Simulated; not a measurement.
# BaNaBiWO6: the cost of one run

Computed with an electronic-structure code (DFT PBE+U, scalar-relativistic, plane waves, PAW, unless a step's input says otherwise).

### 1 The system as given

It takes space group F-43m (No. 216, cubic). The conventional cell has a = 8.565 Å, b = 8.565 Å, c = 8.565 Å, α = 90.00°, β = 90.00°, γ = 90.00°. Around Na (site symmetry -43m) lie 12 O at 3.03 Å. Ba (site symmetry -43m) is surrounded by 12 O at 3.03 Å. Bi (site symmetry -43m) is surrounded by 6 O at 2.33 Å. W (site symmetry -43m) has 6 O at 1.95 Å as nearest neighbours. O (site symmetry 2mm) has 1 W at 1.95 Å and 1 Bi at 2.33 Å as nearest neighbours.

As a file:

```cif
data_structure
_symmetry_space_group_name_H-M 'P 1'
_symmetry_Int_Tables_number 1
_cell_length_a 6.0565
_cell_length_b 6.0565
_cell_length_c 6.0565
_cell_angle_alpha 60.000
_cell_angle_beta 60.000
_cell_angle_gamma 60.000
_cell_volume 157.09
loop_
_atom_site_label
_atom_site_type_symbol
_atom_site_fract_x
_atom_site_fract_y
_atom_site_fract_z
_atom_site_occupancy
Na1 Na 0.75000 0.75000 0.75000 1
Ba1 Ba 0.25000 0.25000 0.25000 1
Bi1 Bi 0.00000 0.00000 0.00000 1
W1 W 0.50000 0.50000 0.50000 1
O1 O 0.72800 0.27200 0.27200 1
O2 O 0.27200 0.72800 0.72800 1
O3 O 0.72800 0.72800 0.27200 1
O4 O 0.27200 0.27200 0.72800 1
O5 O 0.27200 0.72800 0.27200 1
O6 O 0.72800 0.27200 0.72800 1
```

The structure comes from the Materials Project (structure only).

### 2 Self-consistent density

Contents of input.yaml:

```yaml
crystal:
  lattice:
    - [0.0, 4.28260784, 4.28260784]
    - [4.28260784, 0.0, 4.28260784]
    - [4.28260784, 4.28260784, 0.0]
  atoms:
    - { symbol: Na, position: [0.75, 0.75, 0.75] }
    - { symbol: Ba, position: [0.25, 0.25, 0.25] }
    - { symbol: Bi, position: [0.0, 0.0, 0.0] }
    - { symbol: W, position: [0.5, 0.5, 0.5] }
    - { symbol: O, position: [0.72799756, 0.27200244, 0.27200244] }
    - { symbol: O, position: [0.27200244, 0.72799756, 0.72799756] }
    - { symbol: O, position: [0.72799756, 0.72799756, 0.27200244] }
    - { symbol: O, position: [0.27200244, 0.27200244, 0.72799756] }
    - { symbol: O, position: [0.27200244, 0.72799756, 0.27200244] }
    - { symbol: O, position: [0.72799756, 0.27200244, 0.72799756] }
basis:
  ecutwfc: 420
  fft_grid_basis: typed
kpoints:
  mp_grid: { grid: [6, 6, 6] }
hamiltonian:
  xc: pbe
  hubbard: { sites: [{ species: W, l: d, u_eff: 6.2 }] }
  pseudopotentials: { kind: paw }
scf:
  occupations: { method: gaussian, width: 0.05 }
output:
  forces: true
  stress: true
  eigenvalues: true
  bader: true
  write_density: true
  volumetric_format: npy
  elf: true
```

On the command line:

```
$ dft run input.yaml --threads 2 --pin off --max-ram 4096MiB --backend cpu --events-out ev --progress --plain --runs-dir out
```

What time and memory should one allow on 2 threads of Arm Neoverse N1, shared host?

About 79 s, with a peak of 0.59 GiB.
